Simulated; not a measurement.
# K2Cl3: one candidate structure, part 3 of 3

Aim: relax K2Cl3 from this start, corundum type (R-3c, No. 167), and see where it ends.

DFT PBE, scalar-relativistic, plane waves, PAW.

**4. Full relaxation**

Input file input.yaml:

```yaml
crystal:
  lattice:
    - [3.9604767838, 2.2865823372, 7.0750096124]
    - [-3.9604767838, 2.2865823372, 7.0750096124]
    - [0.0, -4.5731646744, 7.0750096124]
  atoms:
    - { symbol: K, position: [0.3572186597, 0.3572186597, 0.3572186597] }
    - { symbol: K, position: [0.1427813403, 0.1427813403, 0.1427813403] }
    - { symbol: K, position: [0.6427813403, 0.6427813403, 0.6427813403] }
    - { symbol: K, position: [0.8572186597, 0.8572186597, 0.8572186597] }
    - { symbol: Cl, position: [0.5305113234, 0.9694886766, 0.25] }
    - { symbol: Cl, position: [0.25, 0.5305113234, 0.9694886766] }
    - { symbol: Cl, position: [0.9694886766, 0.25, 0.5305113234] }
    - { symbol: Cl, position: [0.4694886766, 0.0305113234, 0.75] }
    - { symbol: Cl, position: [0.75, 0.4694886766, 0.0305113234] }
    - { symbol: Cl, position: [0.0305113234, 0.75, 0.4694886766] }
basis:
  ecutwfc: 420
kpoints:
  mp_grid: { grid: [6, 6, 6] }
hamiltonian:
  xc: pbe
scf:
  occupations: { method: gaussian, width: 0.1 }
output:
  forces: true
  stress: true
  eigenvalues: true
relax:
  adjacent_minimum: "off"
  f_tol: 0.01
  max_steps: 80
  cell: { stress_tol: 0.05 }
```

Started as:

```bash
$ dft run input.yaml --threads 1 --pin off --max-ram 2560MiB --backend cpu --events-out ev --progress --plain --runs-dir out
```

The log of the run:

```text
Warning: RAYON_NUM_THREADS=1 ignored (pool sized by the plan → 1); use --threads N
Engine: dft, aarch64-unknown-linux-gnu
Pseudopotentials: kind: paw
Pseudopotential: K, paw, valence charge 9, recommended cutoff 420 eV (normal), K.paw
Pseudopotential: Cl, paw, valence charge 7, recommended cutoff 420 eV (normal), Cl.paw
Functional definition: PBE
  parameter kappa = 0.804
  parameter beta = 0.06672455060314922
  exchange = pbe_x(kappa = kappa, mu = beta*pi^2/3)
  correlation = pbe_c(beta = beta)
Crystal: 10 atoms, lattice volume = 384.426 Å³
Basis set: ecut = 420 eV, 7481 PW (Γ), exchange–correlation on 120×120×120 points (8 copies of the dense FFT grid, shifted against one another)
Bands: 49, of which v1, the nominal top of the filled ones, is band 39 counted from 1 (38 counted from 0)
Symmetry: 12 space group operations
Space group: R-3c (ITA 167), of the structure as read, at distance tolerance 7.3e-5 Å
k-points: 32 of 216
Non-local potential: K, projectors of the file, l = 0: 3, l = 1: 2, l = 2: 2
Non-local potential: Cl, projectors of the file, l = 0: 2, l = 1: 2, l = 2: 2
PAW form: soft (Blöchl's): semilocal exchange-correlation on the pseudo side does not see the compensation charge
PAW one-centre angular grid: K, 110 points (default); XC on 64 Gauss nodes
PAW one-centre angular grid: Cl, 110 points (default); XC on 64 Gauss nodes
Initial density: superposition of atomic densities (neutral atoms: chi_scale 0, normalization atom), corrected by the library's trained network
Initial wavefunctions: pseudopotential atomic-orbital guess
Functional: x = pbe(κ = 0.804, μ = 0.2195149727645171), c = pbe(β = 0.06672455060314922)
SCF iter   1: F=—  HF=-12641.548310 eV  |F-HF|=—  |Δ(HF+E_count)|=         —  Δρ=3.32e-3  dr2=3.97e-2  ethr=1.77e-3  ⟨swp⟩=7.8  Hψ=7344  notcnv=0  defer=48
preconditioner: auto → LDOS  [metal: Δε(μ)=0.004 eV  Ē_g=13.549 eV  σ=0.100 eV  W_gap=0.02  n_scr=58 (ndim 8)  ℏωp=15.8 eV  f_vac=0.207  D(μ)=33.56/eV (n_scr^D=404)  β→1.0]
SCF iter   2: F=—  HF=-12641.544021 eV  |F-HF|=—  |Δ(HF+E_count)|=   4.29e-3  Δρ=3.72e-3  dr2=3.08e-2  ethr=5.09e-5  ⟨swp⟩=2.0  Hψ=3198  notcnv=0  defer=66
SCF iter   3: F=—  HF=-12641.538054 eV  |F-HF|=—  |Δ(HF+E_count)|=   5.97e-3  Δρ=4.44e-4  dr2=1.46e-3  ethr=3.95e-5  ⟨swp⟩=2.0  Hψ=2654  notcnv=0  defer=66
SCF iter   4: F=—  HF=-12641.537847 eV  |F-HF|=—  |Δ(HF+E_count)|=   2.07e-4  Δρ=2.01e-4  dr2=1.47e-4  ethr=1.87e-6  ⟨swp⟩=2.2  Hψ=2168  notcnv=0  defer=66
SCF iter   5: F=—  HF=-12641.537813 eV  |F-HF|=—  |Δ(HF+E_count)|=   3.40e-5  Δρ=6.83e-5  dr2=1.80e-5  ethr=1.88e-7  ⟨swp⟩=2.8  Hψ=2546  notcnv=0  defer=66
SCF iter   6: F=—  HF=-12641.537852 eV  |F-HF|=—  |Δ(HF+E_count)|=   3.95e-5  Δρ=3.35e-5  dr2=3.29e-6  ethr=2.31e-8  ⟨swp⟩=2.4  Hψ=2697  notcnv=0  defer=66
SCF iter   7: F=—  HF=-12641.537852 eV  |F-HF|=—  |Δ(HF+E_count)|=   7.01e-8  Δρ=2.18e-5  dr2=1.31e-6  ethr=4.22e-9  ⟨swp⟩=2.7  Hψ=2540  notcnv=0  defer=66
SCF iter   8: F=-12641.537852 eV  HF=-12641.537852 eV  |F-HF|=4.05e-9  |Δ(HF+E_count)|=   2.38e-7  Δρ=2.73e-6  dr2=3.07e-8  ethr=1.28e-10  ⟨swp⟩=13.3  Hψ=7899  notcnv=0
SCF 1 converged in 8 iterations: F = -12641.537852 eV  dr2 = 3.07e-8
relax step   1: F+E_penalty+E_count = -12641.53785200 eV  Δ(F+E_penalty+E_count) = +0.000e0 eV  max|allowed force component| = 1.532e-2 eV/Å  Δτ_max = 0.0000 Å  P = +0.048 GPa  Ω = 384.426 Å³  (8 SCF iters, dr2 threshold 1.00e-7 eV, accepted)
Crystal: 10 atoms, lattice volume = 385.369 Å³
Basis set: ecut = 420 eV, 7511 PW (Γ), exchange–correlation on 120×120×120 points (8 copies of the dense FFT grid, shifted against one another)
Initial density: handed on by an earlier stage of this run
Initial wavefunctions: those handed on with the density
iter 1 solved again at ethr=5.15e-7 eV; its pass at ethr=3.10e-3 eV (dr2=4.02e-4 eV) is discarded
SCF iter   1: F=—  HF=-12641.538546 eV  |F-HF|=—  |Δ(HF+E_count)|=         —  Δρ=2.72e-4  dr2=3.73e-4  ethr=5.15e-7  ⟨swp⟩=2.0  Hψ=5716  notcnv=0
preconditioner: auto → LDOS  [metal: Δε(μ)=0.007 eV  Ē_g=13.574 eV  σ=0.100 eV  W_gap=0.04  n_scr=58 (ndim 8)  ℏωp=15.8 eV  f_vac=0.217  D(μ)=34.50/eV (n_scr^D=416)  β→1.0]
SCF iter   2: F=—  HF=-12641.538483 eV  |F-HF|=—  |Δ(HF+E_count)|=   6.26e-5  Δρ=2.93e-4  dr2=2.54e-4  ethr=4.78e-7  ⟨swp⟩=2.0  Hψ=2844  notcnv=0
SCF iter   3: F=—  HF=-12641.538409 eV  |F-HF|=—  |Δ(HF+E_count)|=   7.41e-5  Δρ=2.85e-5  dr2=7.22e-6  ethr=3.26e-7  ⟨swp⟩=3.0  Hψ=3226  notcnv=0
SCF iter   4: F=—  HF=-12641.538452 eV  |F-HF|=—  |Δ(HF+E_count)|=   4.23e-5  Δρ=1.47e-5  dr2=1.02e-6  ethr=9.26e-9  ⟨swp⟩=2.8  Hψ=2862  notcnv=0
SCF iter   5: F=—  HF=-12641.538452 eV  |F-HF|=—  |Δ(HF+E_count)|=   6.42e-8  Δρ=7.16e-6  dr2=2.06e-7  ethr=1.31e-9  ⟨swp⟩=2.7  Hψ=2920  notcnv=0
SCF iter   6: F=-12641.538452 eV  HF=-12641.538452 eV  |F-HF|=2.26e-9  |Δ(HF+E_count)|=   1.96e-8  Δρ=1.69e-6  dr2=1.37e-8  ethr=1.88e-11  ⟨swp⟩=7.1  Hψ=8113  notcnv=0
SCF 2 converged in 6 iterations: F = -12641.538452 eV  dr2 = 1.37e-8
relax step   2: F+E_penalty+E_count = -12641.53845164 eV  Δ(F+E_penalty+E_count) = -5.996e-4 eV  max|allowed force component| = 1.017e-2 eV/Å  Δτ_max = 0.0040 Å  P = +0.028 GPa  Ω = 385.369 Å³  energy of the carried Pulay correction = -5.715e-6 eV  (6 SCF iters, dr2 threshold 1.47e-8 eV, accepted)
Crystal: 10 atoms, lattice volume = 387.911 Å³
Basis set: ecut = 420 eV, 7559 PW (Γ), exchange–correlation on 120×120×120 points (8 copies of the dense FFT grid, shifted against one another)
iter 1 solved again at ethr=6.66e-6 eV; its pass at ethr=3.10e-3 eV (dr2=5.20e-3 eV) is discarded
SCF iter   1: F=—  HF=-12641.540953 eV  |F-HF|=—  |Δ(HF+E_count)|=         —  Δρ=9.72e-4  dr2=4.31e-3  ethr=6.66e-6  ⟨swp⟩=2.9  Hψ=6411  notcnv=0
preconditioner: auto → LDOS  [metal: Δε(μ)=0.007 eV  Ē_g=13.564 eV  σ=0.100 eV  W_gap=0.04  n_scr=58 (ndim 8)  ℏωp=15.8 eV  f_vac=0.220  D(μ)=34.56/eV (n_scr^D=416)  β→1.0]
SCF iter   2: F=—  HF=-12641.540303 eV  |F-HF|=—  |Δ(HF+E_count)|=   6.51e-4  Δρ=1.02e-3  dr2=3.02e-3  ethr=5.52e-6  ⟨swp⟩=2.0  Hψ=2840  notcnv=0
SCF iter   3: F=—  HF=-12641.539414 eV  |F-HF|=—  |Δ(HF+E_count)|=   8.88e-4  Δρ=7.84e-5  dr2=5.38e-5  ethr=3.87e-6  ⟨swp⟩=2.1  Hψ=2032  notcnv=0
SCF iter   4: F=—  HF=-12641.539415 eV  |F-HF|=—  |Δ(HF+E_count)|=   5.46e-7  Δρ=3.80e-5  dr2=7.68e-6  ethr=6.90e-8  ⟨swp⟩=2.2  Hψ=2360  notcnv=0
SCF iter   5: F=—  HF=-12641.539420 eV  |F-HF|=—  |Δ(HF+E_count)|=   5.22e-6  Δρ=2.07e-5  dr2=1.67e-6  ethr=9.85e-9  ⟨swp⟩=2.0  Hψ=2505  notcnv=0
SCF iter   6: F=—  HF=-12641.539455 eV  |F-HF|=—  |Δ(HF+E_count)|=   3.48e-5  Δρ=5.49e-6  dr2=1.32e-7  ethr=2.15e-9  ⟨swp⟩=3.0  Hψ=2754  notcnv=0
SCF iter   7: F=—  HF=-12641.539455 eV  |F-HF|=—  |Δ(HF+E_count)|=   1.22e-8  Δρ=2.97e-6  dr2=2.89e-8  ethr=1.70e-10  ⟨swp⟩=2.2  Hψ=2300  notcnv=0
SCF iter   8: F=-12641.539455 eV  HF=-12641.539455 eV  |F-HF|=2.47e-10  |Δ(HF+E_count)|=  2.73e-10  Δρ=9.63e-7  dr2=2.70e-9  ethr=8.29e-12  ⟨swp⟩=8.7  Hψ=6583  notcnv=0
SCF 3 converged in 8 iterations: F = -12641.539455 eV  dr2 = 2.70e-9
relax step   3: F+E_penalty+E_count = -12641.53945484 eV  Δ(F+E_penalty+E_count) = -1.003e-3 eV  max|allowed force component| = 3.741e-3 eV/Å  Δτ_max = 0.0133 Å  P = -0.020 GPa  Ω = 387.911 Å³  energy of the carried Pulay correction = -2.105e-5 eV  (8 SCF iters, dr2 threshold 6.47e-9 eV, accepted)
[... 14 lines left out ...]
relax step   4: F+E_penalty+E_count = -12641.54025102 eV  Δ(F+E_penalty+E_count) = -7.962e-4 eV  max|allowed force component| = 8.345e-3 eV/Å  Δτ_max = 0.0091 Å  P = -0.045 GPa  Ω = 389.247 Å³  energy of the carried Pulay correction = -2.906e-5 eV  (9 SCF iters, accepted)
[... 14 lines left out ...]
relax step   5: F+E_penalty+E_count = -12641.54324826 eV  Δ(F+E_penalty+E_count) = -2.997e-3 eV  max|allowed force component| = 3.946e-2 eV/Å  Δτ_max = 0.0644 Å  P = -0.157 GPa  Ω = 395.686 Å³  energy of the carried Pulay correction = -6.732e-5 eV  (9 SCF iters, dr2 threshold 1.68e-8 eV, accepted)
[... 13 lines left out ...]
relax step   6: F+E_penalty+E_count = -12641.55222269 eV  Δ(F+E_penalty+E_count) = -8.974e-3 eV  max|allowed force component| = 1.272e-2 eV/Å  Δτ_max = 0.0444 Å  P = +0.004 GPa  Ω = 388.702 Å³  energy of the carried Pulay correction = -2.579e-5 eV  (8 SCF iters, dr2 threshold 1.12e-7 eV, accepted)
[... 12 lines left out ...]
relax step   7: F+E_penalty+E_count = -12641.55298332 eV  Δ(F+E_penalty+E_count) = -7.606e-4 eV  max|allowed force component| = 2.729e-3 eV/Å  Δτ_max = 0.0193 Å  P = -0.007 GPa  Ω = 388.523 Å³  energy of the carried Pulay correction = -2.472e-5 eV  (8 SCF iters, dr2 threshold 1.01e-8 eV, accepted)
[... 14 lines left out ...]
relax step   8: F+E_penalty+E_count = -12641.55301160 eV  Δ(F+E_penalty+E_count) = -2.828e-5 eV  max|allowed force component| = 2.001e-3 eV/Å  Δτ_max = 0.0061 Å  P = -0.002 GPa  Ω = 388.297 Å³  energy of the carried Pulay correction = -2.337e-5 eV  (9 SCF iters, accepted)
Initial wavefunctions: pseudopotential atomic-orbital guess (no wavefunctions were taken with the density)
iter 1 solved again at ethr=4.62e-9 eV; its pass at ethr=3.10e-3 eV (dr2=3.60e-6 eV) is discarded
SCF iter   1: F=—  HF=-12641.553250 eV  |F-HF|=—  |Δ(HF+E_count)|=         —  Δρ=3.92e-5  dr2=5.96e-7  ethr=4.62e-9  ⟨swp⟩=3.5  Hψ=12120  notcnv=0
preconditioner: auto → LDOS  [metal: Δε(μ)=0.005 eV  Ē_g=13.426 eV  σ=0.100 eV  W_gap=0.03  n_scr=58 (ndim 8)  ℏωp=15.8 eV  f_vac=0.231  D(μ)=33.15/eV (n_scr^D=404)  β→1.0]
SCF iter   2: F=—  HF=-12641.553379 eV  |F-HF|=—  |Δ(HF+E_count)|=   1.29e-4  Δρ=2.39e-6  dr2=9.20e-9  ethr=7.65e-10  ⟨swp⟩=2.0  Hψ=2723  notcnv=0
SCF iter   3: F=—  HF=-12641.553379 eV  |F-HF|=—  |Δ(HF+E_count)|=   7.85e-9  Δρ=8.03e-7  dr2=1.43e-9  ethr=1.18e-11  ⟨swp⟩=2.2  Hψ=2627  notcnv=0
SCF iter   4: F=—  HF=-12641.553379 eV  |F-HF|=—  |Δ(HF+E_count)|=  2.33e-10  Δρ=2.39e-7  dr2=1.36e-10  ethr=1.84e-12  ⟨swp⟩=2.2  Hψ=1840  notcnv=0
SCF iter   5: F=-12641.553379 eV  HF=-12641.553379 eV  |F-HF|=7.28e-12  |Δ(HF+E_count)|=  7.28e-12  Δρ=6.34e-8  dr2=1.40e-11  ethr=1.00e-12  ⟨swp⟩=9.2  Hψ=6466  notcnv=0
SCF 9 converged in 5 iterations: F = -12641.553379 eV  dr2 = 1.40e-11
relax step   9: F+E_penalty+E_count = -12641.55337923 eV  Δ(F+E_penalty+E_count) = -3.676e-4 eV  max|allowed force component| = 2.029e-3 eV/Å  Δτ_max = 0.0000 Å  P = +0.000 GPa  Ω = 388.297 Å³  stress off target by 6.51e-3 GPa  SCF on the basis re-selected at this cell (its energy is not comparable with the rows above)  (5 SCF iters)
basis re-selected at this cell: Δ(F+E_penalty+E_count) = -3.676e-4 eV, ΔP = +0.002 GPa vs the last step (what re-selecting the basis moved, of the pressure what is left beyond the Pulay correction that the steps carried, after the strain that the cell walked since its last selection, with what the two solves' SCF thresholds leave and, on support functions, any second-order correction that the steps lacked; it is no measure of the basis error at this ecutwfc). This SCF's stress stands 6.51e-3 GPa from its target on what of the cell is left free (relax.cell.stress_tol is 5.00e-2 GPa) and its largest allowed force component is 2.03e-3 eV/Å (relax.f_tol is 1.00e-2 eV/Å): within both
SCF converged after 5 iterations
Free energy (F): -12641.553379 eV
Harris-Foulkes:  -12641.553379 eV  (|F-HF|=7.28e-12)
Internal energy: -12641.387644 eV  (E = F + TS)
E sigma→0 (E₀):  -12641.470512 eV
Entropy (-TS):   -0.165735 eV (-16.574 meV/atom)
Fermi energy:    -1.071137 eV
--- Per-component energies (eV) ---
  E_band       = -719.099451
  E_kinetic    = 1979.014187
  E_local      = -4690.922752  (includes V_loc(G=0)·N_el)
  E_nonlocal   = 221.422497
  E_hartree    = 1627.529391
  E_xc         = -1180.988474
  E_vxc        = -1387.889533  (∫ρ·V_xc dr)
  E_paw        = -7082.355145  (= ΣΔE_a)
  E_vpaw       = -95.783087  (= ΣTr[D̂ρ^β])
  E_aug_tail   = 0.000528  (compensation charges beyond the density's cutoff)
  E_ewald      = -3515.087876
  E_smearing   = -0.165735  (= −TS)
  E_closure    = 0.000000  (closes the sum)
  Σ components = -12641.553379   (vs F -12641.553379, Δ=0.00e0)
--- Forces (eV/Å), atoms counted from 1 ---
  atom   1  K     -0.00000000     0.00000000    -0.00202937
  atom   2  K     -0.00000000    -0.00000000     0.00202937
  atom   3  K      0.00000000     0.00000000     0.00202937
  atom   4  K      0.00000000     0.00000000    -0.00202937
  atom   5  Cl    -0.00199834     0.00000000    -0.00000000
  atom   6  Cl     0.00099917    -0.00173061    -0.00000000
  atom   7  Cl     0.00099917     0.00173061     0.00000000
  atom   8  Cl     0.00199834    -0.00000000     0.00000000
  atom   9  Cl    -0.00099917     0.00173061     0.00000000
  atom  10  Cl    -0.00099917    -0.00173061    -0.00000000
  max |Σ_I F_I| component: 1.16e-18 eV/Å
--- Stress (GPa, compression-positive) ---
       -0.003226      -0.000000      -0.000000
       -0.000000      -0.003226      -0.000000
       -0.000000      -0.000000       0.006505
  P = ⅓ Tr σ = 0.0000 GPa (0.000 kbar)
--- Band table (eV; the first three rows and the last of 32) ---
  k-point 0: bands = ["-28.2392", "-28.2372", "-28.2348", "-28.2338", "-13.4989", "-13.4130", "-13.3509", "-13.3509", "-13.2558", "-13.2558", "-11.7808", "-11.7808", "-11.7483", "-11.7349", "-11.7317", "-11.7317", "-11.7302", "-11.6922", "-11.6922", "-11.6075", "-11.6075", "-11.5461", "-2.2014", "-2.0250", "-1.9810", "-1.7980", "-1.7980", "-1.7966", "-1.7966", "-1.4199", "-1.4199", "-1.3787", "-1.3787", "-1.2844", "-1.2797", "-1.2152", "-1.1424", "-1.1424", "-1.0300", "-1.0300", "4.4050", "6.7238", "6.7780", "7.1746", "7.1746", "7.2661", "7.2661", "7.4881", "7.5251"]
  k-point 1: bands = ["-28.2389", "-28.2370", "-28.2350", "-28.2340", "-13.4967", "-13.4221", "-13.3446", "-13.3424", "-13.2622", "-13.2603", "-11.7760", "-11.7713", "-11.7504", "-11.7351", "-11.7313", "-11.7288", "-11.7155", "-11.6969", "-11.6875", "-11.6188", "-11.6154", "-11.5537", "-2.1925", "-2.0116", "-2.0056", "-1.8261", "-1.7846", "-1.7717", "-1.7557", "-1.4393", "-1.4122", "-1.3855", "-1.3819", "-1.2782", "-1.2471", "-1.2115", "-1.1666", "-1.1415", "-1.0864", "-1.0439", "4.5930", "6.6378", "6.8139", "7.0300", "7.0315", "7.2046", "7.2514", "7.2622", "7.6389"]
  k-point 2: bands = ["-28.2381", "-28.2367", "-28.2355", "-28.2347", "-13.4876", "-13.4443", "-13.3278", "-13.3218", "-13.2793", "-13.2736", "-11.7633", "-11.7537", "-11.7450", "-11.7363", "-11.7316", "-11.7270", "-11.6998", "-11.6950", "-11.6611", "-11.6453", "-11.6382", "-11.5779", "-2.1603", "-2.0530", "-1.9736", "-1.8723", "-1.7354", "-1.7201", "-1.7044", "-1.5079", "-1.3959", "-1.3868", "-1.3799", "-1.3142", "-1.2127", "-1.1961", "-1.1915", "-1.1806", "-1.1247", "-1.0765", "5.0884", "6.2994", "6.7613", "6.7801", "6.9374", "7.0866", "7.2449", "7.3408", "7.7842"]
  k-point 31: bands = ["-28.2382", "-28.2382", "-28.2343", "-28.2343", "-13.4581", "-13.4581", "-13.3053", "-13.3053", "-13.3053", "-13.3053", "-11.7447", "-11.7447", "-11.7447", "-11.7447", "-11.7411", "-11.7411", "-11.6594", "-11.6594", "-11.6594", "-11.6594", "-11.6368", "-11.6368", "-2.1164", "-2.1164", "-1.7765", "-1.7765", "-1.7765", "-1.7765", "-1.6687", "-1.6687", "-1.4282", "-1.4282", "-1.4282", "-1.4282", "-1.2426", "-1.2426", "-1.0839", "-1.0839", "-1.0839", "-1.0839", "5.4589", "5.4589", "7.1798", "7.1798", "7.1798", "7.1798", "7.5331", "7.5331", "7.9634"]
--- Relaxed structure (8 steps of the walk, 8 accepted, 1 SCFs on fresh bases) ---
  F+E_penalty+E_count = -12641.55337923 eV   max|allowed force component| = 2.029e-3 eV/Å   (the final SCF, on the basis selected at the relaxed cell)
  cell:  # Å, volume = 388.2975 Å³
    - [3.839705824645849, 2.216855191468255, 7.602877974204674]
    - [-3.839705824645849, 2.216855191468255, 7.602877974204674]
    - [4.975847081326007e-33, -4.43371038293651, 7.602877974204674]
  atoms:
    - { symbol: K, position: [0.3545928297279114, 0.3545928297279114, 0.3545928297279114] }
    - { symbol: K, position: [0.1454071702720886, 0.1454071702720886, 0.1454071702720886] }
    - { symbol: K, position: [0.6454071702720885, 0.6454071702720885, 0.6454071702720885] }
    - { symbol: K, position: [0.8545928297279113, 0.8545928297279113, 0.8545928297279113] }
    - { symbol: Cl, position: [0.5235991304297546, 0.9764008695702455, 0.25000000000000006] }
    - { symbol: Cl, position: [0.24999999999999994, 0.5235991304297545, 0.9764008695702453] }
    - { symbol: Cl, position: [0.9764008695702453, 0.24999999999999994, 0.5235991304297545] }
    - { symbol: Cl, position: [0.47640086957024536, 0.02359913042975459, 0.75] }
    - { symbol: Cl, position: [0.75, 0.4764008695702453, 0.023599130429754644] }
    - { symbol: Cl, position: [0.02359913042975459, 0.75, 0.4764008695702453] }
```

Wall time 7.5 min (1 thread of Arm Neoverse V1, shared host); peak memory 0.82 GiB.

The steps of the relaxation:

```
step  E - E(step 1) (eV/cell)  largest force component (eV/Å)  pressure (GPa)  volume (Å³)
   1                   0.0000                          0.0153            0.05       384.43
   2                  -0.0006                          0.0102            0.03       385.37
   3                  -0.0016                          0.0037           -0.02       387.91
   4                  -0.0024                          0.0083           -0.04       389.25
   5                  -0.0054                          0.0395           -0.16       395.69
   6                  -0.0144                          0.0127            0.00       388.70
   7                  -0.0151                          0.0027           -0.01       388.52
   8                  -0.0152                          0.0020            0.00       388.30
   9                  -0.0155                          0.0020            0.00       388.30
```

Step 1 is the start. Step 9 repeats the geometry before it on a plane-wave basis chosen anew for that cell, so its energy need not be comparable with the rows above.

Lengths and angles in the start's conventional setting:

|  | before | after | change |
| --- | --- | --- | --- |
| a (Å) | 7.921 | 7.679 | -3.0 % |
| b (Å) | 7.921 | 7.679 | -3.0 % |
| c (Å) | 21.225 | 22.809 | +7.5 % |
| volume (Å³/atom) | 38.44 | 38.83 | +1.0 % |
| shortest distance (Å) | 3.137 | 3.153 | +0.5 % |
| space group (0.01 Å) | R-3c | R-3c | same |

Forces and stress were held to the start's 12 operations: a distortion of lower symmetry was not tested.

**5. Results**

What follows sums up all 3 parts. Changes of volume or cell count from the first structure of part 1.

Formation energies count from the elements, computed with the same settings in runs not shown here.

```
                          quantity                                                                        value
               cell (conventional)  a = 7.679 Å, b = 7.679 Å, c = 22.809 Å, α = 90.00°, β = 90.00°, γ = 120.00°
                       space group                                                               R-3c (No. 167)
                            volume                                                                38.83 Å³/atom
                   gap on the mesh                                                                 none (metal)
formation energy from the elements                                                               -1.367 eV/atom
```

**Reading.** The space group stayed R-3c, and from the first guess the volume went from 30.74 to 38.83 Å³/atom. With -1.37 eV/atom it lies under the elements, which doesn't yet make it stable against other compounds of them. The final runs have no spin polarisation, so no magnetic state was tried and one may lie lower.
